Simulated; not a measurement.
# AlB3Sb4: what a guessed cell relaxes into, part 2 of 3

Aim: relax a trial structure of AlB3Sb4 and see where it ends.

DFT PBE, scalar-relativistic, plane waves, PAW.

## (3) Coarse relaxation

input.yaml reads:

```yaml
crystal:
  lattice:
    - [3.83200421, 0.0, 0.0]
    - [0.0, 3.83200421, 0.0]
    - [0.0, 0.0, 10.83854465]
  atoms:
    - { symbol: Al, position: [0.0, 0.0, 0.0] }
    - { symbol: B, position: [0.5, 0.5, 0.25] }
    - { symbol: B, position: [0.0, 0.0, 0.5] }
    - { symbol: B, position: [0.5, 0.5, 0.75] }
    - { symbol: Sb, position: [0.5, 0.0, 0.875] }
    - { symbol: Sb, position: [0.0, 0.5, 0.125] }
    - { symbol: Sb, position: [0.5, 0.0, 0.375] }
    - { symbol: Sb, position: [0.0, 0.5, 0.625] }
basis:
  ecutwfc: 420
kpoints:
  mp_grid: { grid: [4, 4, 2] }
hamiltonian:
  xc: pbe
scf:
  occupations: { method: gaussian, width: 0.1 }
  lower_state_search: "off"
output:
  forces: true
  stress: true
  eigenvalues: true
relax:
  adjacent_minimum: "off"
  f_tol: 0.04
  max_steps: 70
  cell: { stress_tol: 0.4 }
```

Run with:

```
$ dft run input.yaml --threads 1 --pin off --max-ram 2560MiB --backend cpu --events-out ev --progress --plain --runs-dir out
```

Standard output:

```text
Warning: RAYON_NUM_THREADS=1 ignored (pool sized by the plan → 1); use --threads N
Engine: dft, x86_64-unknown-linux-gnu
Pseudopotentials: kind: paw
Pseudopotential: Al, paw, valence charge 3, recommended cutoff 420 eV (normal), Al.paw
Pseudopotential: B, paw, valence charge 3, recommended cutoff 420 eV (normal), B.paw
Pseudopotential: Sb, paw, valence charge 15, recommended cutoff 420 eV (normal), Sb.paw
Functional definition: PBE
  parameter kappa = 0.804
  parameter beta = 0.06672455060314922
  exchange = pbe_x(kappa = kappa, mu = beta*pi^2/3)
  correlation = pbe_c(beta = beta)
Crystal: 8 atoms, lattice volume = 159.156 Å³
Basis set: ecut = 420 eV, 3077 PW (Γ), exchange–correlation on 54×54×150 points (8 copies of the dense FFT grid, shifted against one another)
Bands: 44, of which v1, the nominal top of the filled ones, is band 36 counted from 1 (35 counted from 0)
Symmetry: 8 space group operations
Space group: P-4m2 (ITA 115), of the structure as read, at distance tolerance 5.4e-5 Å
k-points: 12 of 32
Non-local potential: Al, projectors of the file, l = 0: 2, l = 1: 2, l = 2: 1
Non-local potential: B, projectors of the file, l = 0: 2, l = 1: 2, l = 2: 1
Non-local potential: Sb, projectors of the file, l = 0: 2, l = 1: 2, l = 2: 2, l = 3: 2
PAW form: soft (Blöchl's): semilocal exchange-correlation on the pseudo side does not see the compensation charge
PAW one-centre angular grid: Al, 110 points (default); XC on 64 Gauss nodes
PAW one-centre angular grid: B, 110 points (default); XC on 64 Gauss nodes
PAW one-centre angular grid: Sb, 590 points (default); XC on 64 Gauss nodes
Initial density: superposition of atomic densities (neutral atoms: chi_scale 0, normalization atom), corrected by the library's trained network
Initial wavefunctions: pseudopotential atomic-orbital guess
Functional: x = pbe(κ = 0.804, μ = 0.2195149727645171), c = pbe(β = 0.06672455060314922)
SCF iter   1: F=—  HF=-26938.475151 eV  |F-HF|=—  |Δ(HF+E_count)|=         —  Δρ=2.50e-3  dr2=1.58e-2  ethr=1.77e-3  ⟨swp⟩=6.6  Hψ=2286  notcnv=0
preconditioner: auto → Resta (q_TF=auto, 2.390 Å⁻¹)  ε∞=4.9  [insulator: Δε(μ)=0.187 eV  Ē_g=8.466 eV  σ=0.100 eV  W_gap=0.81  n_scr=48 (ndim 8)  ℏωp=16.7 eV  f_vac=0.006  D(μ)=0.41/eV (n_scr^D=2)  ε∞_Penn≈4.9]
SCF iter   2: F=—  HF=-26938.472335 eV  |F-HF|=—  |Δ(HF+E_count)|=   2.82e-3  Δρ=1.31e-3  dr2=4.30e-3  ethr=2.20e-5  ⟨swp⟩=2.0  Hψ=1048  notcnv=0
SCF iter   3: F=—  HF=-26938.472308 eV  |F-HF|=—  |Δ(HF+E_count)|=   2.67e-5  Δρ=4.60e-4  dr2=6.45e-4  ethr=5.97e-6  ⟨swp⟩=2.1  Hψ=663  notcnv=0
SCF iter   4: F=—  HF=-26938.472337 eV  |F-HF|=—  |Δ(HF+E_count)|=   2.84e-5  Δρ=2.00e-4  dr2=9.90e-5  ethr=8.95e-7  ⟨swp⟩=2.8  Hψ=890  notcnv=0
SCF iter   5: F=—  HF=-26938.472410 eV  |F-HF|=—  |Δ(HF+E_count)|=   7.40e-5  Δρ=5.70e-5  dr2=1.02e-5  ethr=1.37e-7  ⟨swp⟩=2.2  Hψ=734  notcnv=0
SCF iter   6: F=—  HF=-26938.472420 eV  |F-HF|=—  |Δ(HF+E_count)|=   9.44e-6  Δρ=2.23e-5  dr2=2.28e-6  ethr=1.42e-8  ⟨swp⟩=2.0  Hψ=674  notcnv=0
SCF iter   7: F=—  HF=-26938.472420 eV  |F-HF|=—  |Δ(HF+E_count)|=   3.32e-7  Δρ=6.67e-6  dr2=1.23e-7  ethr=3.16e-9  ⟨swp⟩=2.0  Hψ=641  notcnv=0
SCF iter   8: F=-26938.472420 eV  HF=-26938.472420 eV  |F-HF|=4.09e-9  |Δ(HF+E_count)|=   4.06e-8  Δρ=1.80e-6  dr2=9.01e-9  ethr=1.39e-10  ⟨swp⟩=9.6  Hψ=2069  notcnv=0
SCF 1 converged in 8 iterations: F = -26938.472420 eV  dr2 = 9.01e-9
relax step   1: F+E_penalty+E_count = -26938.47242029 eV  Δ(F+E_penalty+E_count) = +0.000e0 eV  max|allowed force component| = 4.451e0 eV/Å  Δτ_max = 0.0000 Å  P = +8.036 GPa  Ω = 159.156 Å³  (8 SCF iters, dr2 threshold 1.00e-7 eV, accepted)
Crystal: 8 atoms, lattice volume = 164.401 Å³
Basis set: ecut = 420 eV, 3261 PW (Γ), exchange–correlation on 54×54×150 points (8 copies of the dense FFT grid, shifted against one another)
Initial density: handed on by an earlier stage of this run
Initial wavefunctions: those handed on with the density
iter 1 solved again at ethr=2.06e-4 eV; its pass at ethr=3.10e-3 eV (dr2=1.48e-1 eV) is discarded
SCF iter   1: F=—  HF=-26939.799839 eV  |F-HF|=—  |Δ(HF+E_count)|=         —  Δρ=9.95e-3  dr2=1.53e-1  ethr=2.06e-4  ⟨swp⟩=1.1  Hψ=2731  notcnv=0
preconditioner: auto → Resta (q_TF=auto, 2.378 Å⁻¹)  ε∞=4.8  [insulator: Δε(μ)=0.295 eV  Ē_g=8.358 eV  σ=0.100 eV  W_gap=0.96  n_scr=48 (ndim 8)  ℏωp=16.4 eV  f_vac=0.008  D(μ)=0.13/eV (n_scr^D=0)  ε∞_Penn≈4.8]
SCF iter   2: F=—  HF=-26939.773745 eV  |F-HF|=—  |Δ(HF+E_count)|=   2.61e-2  Δρ=4.81e-3  dr2=2.48e-2  ethr=2.06e-4  ⟨swp⟩=2.2  Hψ=705  notcnv=0
SCF iter   3: F=—  HF=-26939.772494 eV  |F-HF|=—  |Δ(HF+E_count)|=   1.25e-3  Δρ=1.28e-3  dr2=2.16e-3  ethr=3.44e-5  ⟨swp⟩=2.0  Hψ=636  notcnv=0
SCF iter   4: F=—  HF=-26939.772993 eV  |F-HF|=—  |Δ(HF+E_count)|=   4.99e-4  Δρ=2.42e-4  dr2=2.13e-4  ethr=3.01e-6  ⟨swp⟩=2.0  Hψ=702  notcnv=0
SCF iter   5: F=—  HF=-26939.773068 eV  |F-HF|=—  |Δ(HF+E_count)|=   7.50e-5  Δρ=1.01e-4  dr2=2.87e-5  ethr=2.95e-7  ⟨swp⟩=2.0  Hψ=667  notcnv=0
SCF iter   6: F=—  HF=-26939.773084 eV  |F-HF|=—  |Δ(HF+E_count)|=   1.60e-5  Δρ=2.97e-5  dr2=2.57e-6  ethr=3.99e-8  ⟨swp⟩=2.0  Hψ=718  notcnv=0
SCF iter   7: F=-26939.773085 eV  HF=-26939.773085 eV  |F-HF|=2.23e-8  |Δ(HF+E_count)|=   1.36e-6  Δρ=8.19e-6  dr2=1.54e-7  ethr=1.11e-9  ⟨swp⟩=8.1  Hψ=2288  notcnv=0
SCF 2 converged in 7 iterations: F = -26939.773085 eV  dr2 = 1.54e-7
relax step   2: F+E_penalty+E_count = -26939.77308513 eV  Δ(F+E_penalty+E_count) = -1.301e0 eV  max|allowed force component| = 1.102e0 eV/Å  Δτ_max = 0.1949 Å  P = +2.688 GPa  Ω = 164.401 Å³  energy of the carried Pulay correction = -2.438e-3 eV  (7 SCF iters, dr2 threshold 8.00e-7 eV, accepted)
Crystal: 8 atoms, lattice volume = 166.174 Å³
iter 1 solved again at ethr=3.14e-4 eV; its pass at ethr=3.10e-3 eV (dr2=2.26e-1 eV) is discarded
SCF iter   1: F=—  HF=-26940.128713 eV  |F-HF|=—  |Δ(HF+E_count)|=         —  Δρ=1.18e-2  dr2=2.32e-1  ethr=3.14e-4  ⟨swp⟩=1.0  Hψ=2809  notcnv=0
preconditioner: auto → Resta (q_TF=auto, 2.373 Å⁻¹)  ε∞=4.9  [insulator: Δε(μ)=0.104 eV  Ē_g=8.291 eV  σ=0.100 eV  W_gap=0.54  n_scr=40 (ndim 8)  ℏωp=16.3 eV  f_vac=0.008  D(μ)=1.02/eV (n_scr^D=2)  ε∞_Penn≈4.9]
SCF iter   2: F=—  HF=-26940.093770 eV  |F-HF|=—  |Δ(HF+E_count)|=   3.49e-2  Δρ=5.91e-3  dr2=5.04e-2  ethr=3.14e-4  ⟨swp⟩=2.0  Hψ=644  notcnv=0
SCF iter   3: F=—  HF=-26940.087791 eV  |F-HF|=—  |Δ(HF+E_count)|=   5.98e-3  Δρ=1.97e-3  dr2=7.20e-3  ethr=7.00e-5  ⟨swp⟩=2.0  Hψ=643  notcnv=0
SCF iter   4: F=—  HF=-26940.087863 eV  |F-HF|=—  |Δ(HF+E_count)|=   7.18e-5  Δρ=3.73e-4  dr2=3.02e-4  ethr=1.00e-5  ⟨swp⟩=2.2  Hψ=708  notcnv=0
SCF iter   5: F=—  HF=-26940.088051 eV  |F-HF|=—  |Δ(HF+E_count)|=   1.88e-4  Δρ=1.15e-4  dr2=3.15e-5  ethr=4.20e-7  ⟨swp⟩=2.2  Hψ=735  notcnv=0
SCF iter   6: F=—  HF=-26940.088072 eV  |F-HF|=—  |Δ(HF+E_count)|=   2.17e-5  Δρ=3.13e-5  dr2=2.87e-6  ethr=4.38e-8  ⟨swp⟩=2.0  Hψ=833  notcnv=0
SCF iter   7: F=-26940.088075 eV  HF=-26940.088075 eV  |F-HF|=1.04e-7  |Δ(HF+E_count)|=   2.49e-6  Δρ=6.70e-6  dr2=1.28e-7  ethr=1.11e-9  ⟨swp⟩=8.3  Hψ=2279  notcnv=0
SCF 3 converged in 7 iterations: F = -26940.088075 eV  dr2 = 1.28e-7
relax step   3: F+E_penalty+E_count = -26940.08807482 eV  Δ(F+E_penalty+E_count) = -3.150e-1 eV  max|allowed force component| = 6.353e-1 eV/Å  Δτ_max = 0.1691 Å  P = +0.922 GPa  Ω = 166.174 Å³  energy of the carried Pulay correction = -3.245e-3 eV  (7 SCF iters, dr2 threshold 8.00e-7 eV, accepted)
Crystal: 8 atoms, lattice volume = 167.315 Å³
Basis set: ecut = 420 eV, 3325 PW (Γ), exchange–correlation on 54×54×150 points (8 copies of the dense FFT grid, shifted against one another)
iter 1 solved again at ethr=9.29e-6 eV; its pass at ethr=3.10e-3 eV (dr2=6.69e-3 eV) is discarded
SCF iter   1: F=—  HF=-26940.132422 eV  |F-HF|=—  |Δ(HF+E_count)|=         —  Δρ=2.11e-3  dr2=6.74e-3  ethr=9.29e-6  ⟨swp⟩=2.0  Hψ=3016  notcnv=0
preconditioner: auto → Resta (q_TF=auto, 2.371 Å⁻¹)  ε∞=4.9  [insulator: Δε(μ)=0.120 eV  Ē_g=8.259 eV  σ=0.100 eV  W_gap=0.60  n_scr=48 (ndim 8)  ℏωp=16.2 eV  f_vac=0.005  D(μ)=0.91/eV (n_scr^D=2)  ε∞_Penn≈4.9]
SCF iter   2: F=—  HF=-26940.131271 eV  |F-HF|=—  |Δ(HF+E_count)|=   1.15e-3  Δρ=1.07e-3  dr2=1.80e-3  ethr=9.29e-6  ⟨swp⟩=2.0  Hψ=617  notcnv=0
SCF iter   3: F=—  HF=-26940.131107 eV  |F-HF|=—  |Δ(HF+E_count)|=   1.64e-4  Δρ=2.65e-4  dr2=1.33e-4  ethr=2.50e-6  ⟨swp⟩=2.0  Hψ=667  notcnv=0
SCF iter   4: F=—  HF=-26940.131140 eV  |F-HF|=—  |Δ(HF+E_count)|=   3.29e-5  Δρ=6.04e-5  dr2=2.02e-5  ethr=1.84e-7  ⟨swp⟩=2.0  Hψ=722  notcnv=0
SCF iter   5: F=—  HF=-26940.131143 eV  |F-HF|=—  |Δ(HF+E_count)|=   3.01e-6  Δρ=2.69e-5  dr2=1.49e-6  ethr=2.81e-8  ⟨swp⟩=2.0  Hψ=608  notcnv=0
SCF iter   6: F=-26940.131145 eV  HF=-26940.131145 eV  |F-HF|=7.49e-10  |Δ(HF+E_count)|=   1.35e-6  Δρ=7.26e-6  dr2=1.56e-7  ethr=1.11e-9  ⟨swp⟩=7.1  Hψ=2135  notcnv=0
SCF 4 converged in 6 iterations: F = -26940.131145 eV  dr2 = 1.56e-7
relax step   4: F+E_penalty+E_count = -26940.13114461 eV  Δ(F+E_penalty+E_count) = -4.307e-2 eV  max|allowed force component| = 7.531e-2 eV/Å  Δτ_max = 0.0319 Å  P = +0.366 GPa  Ω = 167.315 Å³  energy of the carried Pulay correction = -3.759e-3 eV  (6 SCF iters, dr2 threshold 8.00e-7 eV, accepted)
Crystal: 8 atoms, lattice volume = 168.213 Å³
Basis set: ecut = 420 eV, 3341 PW (Γ), exchange–correlation on 54×54×150 points (8 copies of the dense FFT grid, shifted against one another)
iter 1 solved again at ethr=2.10e-6 eV; its pass at ethr=3.10e-3 eV (dr2=1.51e-3 eV) is discarded
SCF iter   1: F=—  HF=-26940.132898 eV  |F-HF|=—  |Δ(HF+E_count)|=         —  Δρ=7.47e-4  dr2=1.82e-3  ethr=2.10e-6  ⟨swp⟩=2.4  Hψ=2545  notcnv=0
preconditioner: auto → Resta (q_TF=auto, 2.368 Å⁻¹)  ε∞=4.9  [insulator: Δε(μ)=0.105 eV  Ē_g=8.233 eV  σ=0.100 eV  W_gap=0.54  n_scr=48 (ndim 8)  ℏωp=16.2 eV  f_vac=0.005  D(μ)=1.00/eV (n_scr^D=2)  ε∞_Penn≈4.9]
SCF iter   2: F=—  HF=-26940.132551 eV  |F-HF|=—  |Δ(HF+E_count)|=   3.47e-4  Δρ=3.29e-4  dr2=2.27e-4  ethr=2.10e-6  ⟨swp⟩=2.0  Hψ=625  notcnv=0
SCF iter   3: F=—  HF=-26940.132532 eV  |F-HF|=—  |Δ(HF+E_count)|=   1.93e-5  Δρ=1.11e-4  dr2=2.69e-5  ethr=3.15e-7  ⟨swp⟩=2.0  Hψ=666  notcnv=0
SCF iter   4: F=—  HF=-26940.132535 eV  |F-HF|=—  |Δ(HF+E_count)|=   3.49e-6  Δρ=3.01e-5  dr2=4.53e-6  ethr=3.74e-8  ⟨swp⟩=2.1  Hψ=678  notcnv=0
SCF iter   5: F=-26940.132536 eV  HF=-26940.132536 eV  |F-HF|=2.30e-7  |Δ(HF+E_count)|=   1.06e-6  Δρ=1.12e-5  dr2=3.27e-7  ethr=4.92e-10  ⟨swp⟩=5.1  Hψ=2284  notcnv=0
SCF 5 converged in 5 iterations: F = -26940.132536 eV  dr2 = 3.27e-7
relax step   5: F+E_penalty+E_count = -26940.13253641 eV  Δ(F+E_penalty+E_count) = -1.392e-3 eV  max|allowed force component| = 1.569e-2 eV/Å  Δτ_max = 0.0102 Å  P = -0.085 GPa  Ω = 168.213 Å³  energy of the carried Pulay correction = -4.162e-3 eV  (5 SCF iters, dr2 threshold 3.55e-7 eV, accepted)
Initial wavefunctions: pseudopotential atomic-orbital guess (no wavefunctions were taken with the density)
iter 1 solved again at ethr=6.58e-7 eV; its pass at ethr=3.10e-3 eV (dr2=4.73e-4 eV) is discarded
SCF iter   1: F=—  HF=-26940.137312 eV  |F-HF|=—  |Δ(HF+E_count)|=         —  Δρ=7.77e-5  dr2=1.63e-6  ethr=6.58e-7  ⟨swp⟩=3.0  Hψ=3323  notcnv=0
preconditioner: auto → Resta (q_TF=auto, 2.368 Å⁻¹)  ε∞=4.9  [insulator: Δε(μ)=0.115 eV  Ē_g=8.232 eV  σ=0.100 eV  W_gap=0.58  n_scr=48 (ndim 8)  ℏωp=16.2 eV  f_vac=0.005  D(μ)=0.94/eV (n_scr^D=2)  ε∞_Penn≈4.9]
SCF iter   2: F=—  HF=-26940.137339 eV  |F-HF|=—  |Δ(HF+E_count)|=   2.71e-5  Δρ=4.08e-5  dr2=4.20e-7  ethr=2.26e-9  ⟨swp⟩=2.7  Hψ=941  notcnv=0
SCF iter   3: F=—  HF=-26940.137343 eV  |F-HF|=—  |Δ(HF+E_count)|=   3.71e-6  Δρ=6.24e-6  dr2=3.96e-8  ethr=5.84e-10  ⟨swp⟩=2.0  Hψ=722  notcnv=0
SCF iter   4: F=—  HF=-26940.137343 eV  |F-HF|=—  |Δ(HF+E_count)|=   8.64e-8  Δρ=1.41e-6  dr2=6.86e-9  ethr=5.50e-11  ⟨swp⟩=2.0  Hψ=722  notcnv=0
SCF iter   5: F=-26940.137343 eV  HF=-26940.137343 eV  |F-HF|=3.42e-10  |Δ(HF+E_count)|=   5.98e-9  Δρ=6.14e-7  dr2=1.32e-9  ethr=7.11e-12  ⟨swp⟩=5.8  Hψ=1864  notcnv=0
SCF 6 converged in 5 iterations: F = -26940.137343 eV  dr2 = 1.32e-9
relax step   6: F+E_penalty+E_count = -26940.13734314 eV  Δ(F+E_penalty+E_count) = -4.807e-3 eV  max|allowed force component| = 1.549e-2 eV/Å  Δτ_max = 0.0000 Å  P = -0.067 GPa  Ω = 168.213 Å³  stress off target by 7.92e-2 GPa  SCF on the basis re-selected at this cell (its energy is not comparable with the rows above)  (5 SCF iters)
basis re-selected at this cell: Δ(F+E_penalty+E_count) = -4.807e-3 eV, ΔP = +0.018 GPa vs the last step (what re-selecting the basis moved, of the pressure what is left beyond the Pulay correction that the steps carried, after the strain that the cell walked since its last selection, with what the two solves' SCF thresholds leave and, on support functions, any second-order correction that the steps lacked; it is no measure of the basis error at this ecutwfc). This SCF's stress stands 7.92e-2 GPa from its target on what of the cell is left free (relax.cell.stress_tol is 4.00e-1 GPa) and its largest allowed force component is 1.55e-2 eV/Å (relax.f_tol is 4.00e-2 eV/Å): within both
SCF converged after 5 iterations
Free energy (F): -26940.137343 eV
Harris-Foulkes:  -26940.137343 eV  (|F-HF|=3.42e-10)
Internal energy: -26940.132638 eV  (E = F + TS)
E sigma→0 (E₀):  -26940.134990 eV
Entropy (-TS):   -0.004706 eV (-0.588 meV/atom)
Fermi energy:    9.421394 eV
--- Per-component energies (eV) ---
  E_band       = -685.193631
  E_kinetic    = 988.633221
  E_local      = -7150.700977  (includes V_loc(G=0)·N_el)
  E_nonlocal   = 1503.575763
  E_hartree    = 3252.381626
  E_xc         = -685.334716
  E_vxc        = -522.957863  (∫ρ·V_xc dr)
  E_paw        = -19015.333935  (= ΣΔE_a)
  E_vpaw       = -2008.507223  (= ΣTr[D̂ρ^β])
  E_aug_tail   = -0.000016  (compensation charges beyond the density's cutoff)
  E_ewald      = -5833.353604
  E_smearing   = -0.004706  (= −TS)
  E_closure    = -0.000000  (closes the sum)
  Σ components = -26940.137343   (vs F -26940.137343, Δ=0.00e0)
--- Forces (eV/Å), atoms counted from 1 ---
  atom   1  Al     0.00000000     0.00000000    -0.00000000
  atom   2  B      0.00000000     0.00000000    -0.00603822
  atom   3  B      0.00000000     0.00000000    -0.00000000
  atom   4  B      0.00000000     0.00000000     0.00603822
  atom   5  Sb    -0.00000000    -0.00000000     0.01549339
  atom   6  Sb    -0.00000000    -0.00000000    -0.01549339
  atom   7  Sb    -0.00000000    -0.00000000     0.00854250
  atom   8  Sb    -0.00000000    -0.00000000    -0.00854250
  max |Σ_I F_I| component: 3.13e-16 eV/Å
--- Stress (GPa, compression-positive) ---
       -0.061068       0.000000       0.000000
        0.000000      -0.061068      -0.000000
        0.000000      -0.000000      -0.079191
  P = ⅓ Tr σ = -0.0671 GPa (-0.671 kbar)
--- Band table (eV; the first three rows and the last of 12) ---
  k-point 0: bands = ["-20.1803", "-20.1803", "-20.1709", "-20.1697", "-20.1628", "-20.1627", "-20.1627", "-20.1616", "-20.1287", "-20.1205", "-19.8285", "-19.8277", "-19.8276", "-19.8276", "-19.8052", "-19.8052", "-19.7914", "-19.7911", "-19.7726", "-19.7720", "-3.8809", "-2.9331", "-2.2237", "-0.3157", "1.7098", "5.0154", "5.3693", "5.4829", "5.4829", "6.4071", "6.4071", "7.3991", "7.3991", "8.9312", "9.3584", "9.3584", "9.4978", "9.8285", "9.9683", "10.4247", "11.1789", "11.4063", "11.7304", "11.7304"]
  k-point 1: bands = ["-20.1803", "-20.1803", "-20.1709", "-20.1697", "-20.1628", "-20.1627", "-20.1627", "-20.1616", "-20.1286", "-20.1205", "-19.8285", "-19.8277", "-19.8276", "-19.8276", "-19.8051", "-19.8051", "-19.7914", "-19.7911", "-19.7726", "-19.7720", "-3.8191", "-3.2046", "-1.5938", "-1.0273", "2.8560", "3.2053", "5.5261", "5.5261", "6.2379", "6.2379", "7.2448", "7.5710", "7.7309", "7.7309", "8.9638", "8.9638", "9.4730", "9.7537", "10.4825", "10.7090", "10.8947", "11.3375", "12.1918", "12.4184"]
  k-point 2: bands = ["-20.1805", "-20.1780", "-20.1695", "-20.1686", "-20.1658", "-20.1634", "-20.1584", "-20.1527", "-20.1288", "-20.1234", "-19.8304", "-19.8274", "-19.8272", "-19.8188", "-19.8078", "-19.8050", "-19.7905", "-19.7835", "-19.7745", "-19.7741", "-3.3477", "-2.4609", "-1.8056", "-0.4232", "1.9394", "3.1762", "3.5174", "4.5108", "5.9369", "6.1305", "6.7136", "6.7696", "7.0180", "7.4829", "7.5373", "9.0939", "10.2289", "10.7412", "11.0794", "11.6935", "12.1711", "12.2982", "12.3872", "12.7749"]
  k-point 11: bands = ["-20.1906", "-20.1854", "-20.1661", "-20.1617", "-20.1584", "-20.1584", "-20.1365", "-20.1365", "-20.1321", "-20.1321", "-19.8330", "-19.8303", "-19.8120", "-19.8098", "-19.8098", "-19.8075", "-19.7810", "-19.7810", "-19.7724", "-19.7724", "-0.5299", "-0.5299", "-0.1751", "-0.1751", "1.1900", "1.2615", "1.3343", "3.3447", "4.9443", "5.1286", "5.1286", "5.1997", "5.3624", "5.4680", "5.5831", "5.5831", "10.7242", "10.8185", "10.8185", "10.8528", "11.0808", "11.4139", "11.7552", "11.7552"]
--- Relaxed structure (5 steps of the walk, 5 accepted, 1 SCFs on fresh bases) ---
  F+E_penalty+E_count = -26940.13734314 eV   max|allowed force component| = 1.549e-2 eV/Å   (the final SCF, on the basis selected at the relaxed cell)
  cell:  # Å, volume = 168.2132 Å³
    - [3.887236838282253, 1.5916483071376214e-33, 1.718121139783033e-18]
    - [2.681118806140913e-33, 3.887236838282253, -1.5303655915686863e-32]
    - [4.859580435494171e-18, -4.3285275500886955e-32, 11.132124204918622]
  atoms:
    - { symbol: Al, position: [1.810995528385007e-32, 8.187910402387676e-33, 4.975394777087772e-34] }
    - { symbol: B, position: [0.5, 0.5, 0.27135721562233706] }
    - { symbol: B, position: [-1.5214846560659163e-32, -5.881489949521172e-33, 0.5] }
    - { symbol: B, position: [0.5, 0.5, 0.728642784377663] }
    - { symbol: Sb, position: [0.5, 1.7704545151472693e-33, 0.8437518143007666] }
    - { symbol: Sb, position: [-2.4531270357624444e-18, 0.5, 0.1562481856992334] }
    - { symbol: Sb, position: [0.5, -2.524733318340415e-34, 0.38547381890275123] }
    - { symbol: Sb, position: [8.222432036637894e-19, 0.5, 0.6145261810972488] }
```

Run time: 22 s. Hardware: 1 thread of Intel Xeon 6975P-C (Granite Rapids), shared host; peak memory 0.45 GiB.

Relaxation path:

```
step  E - E(step 1) (eV/cell)  largest force component (eV/Å)  pressure (GPa)  volume (Å³)
   1                   0.0000                          4.4512            8.04       159.16
   2                  -1.3007                          1.1023            2.69       164.40
   3                  -1.6157                          0.6353            0.92       166.17
   4                  -1.6587                          0.0753            0.37       167.31
   5                  -1.6601                          0.0157           -0.09       168.21
   6                  -1.6649                          0.0155           -0.07       168.21
```

Step 1 is the start. Step 6 repeats the geometry before it on a plane-wave basis chosen anew for that cell, so its energy need not be comparable with the rows above.

|  | before | after | change |
| --- | --- | --- | --- |
| a (Å) | 3.832 | 3.887 | +1.4 % |
| b (Å) | 3.832 | 3.887 | +1.4 % |
| c (Å) | 10.839 | 11.132 | +2.7 % |
| volume (Å³/atom) | 19.89 | 21.03 | +5.7 % |
| shortest distance (Å) | 2.347 | 2.322 | -1.1 % |
| space group (0.01 Å) | P-4m2 | P-4m2 | same |

The run keeps the 8 symmetry operations of the start, so it could not have lowered the symmetry.

(Part 2 of 3 ends here.)
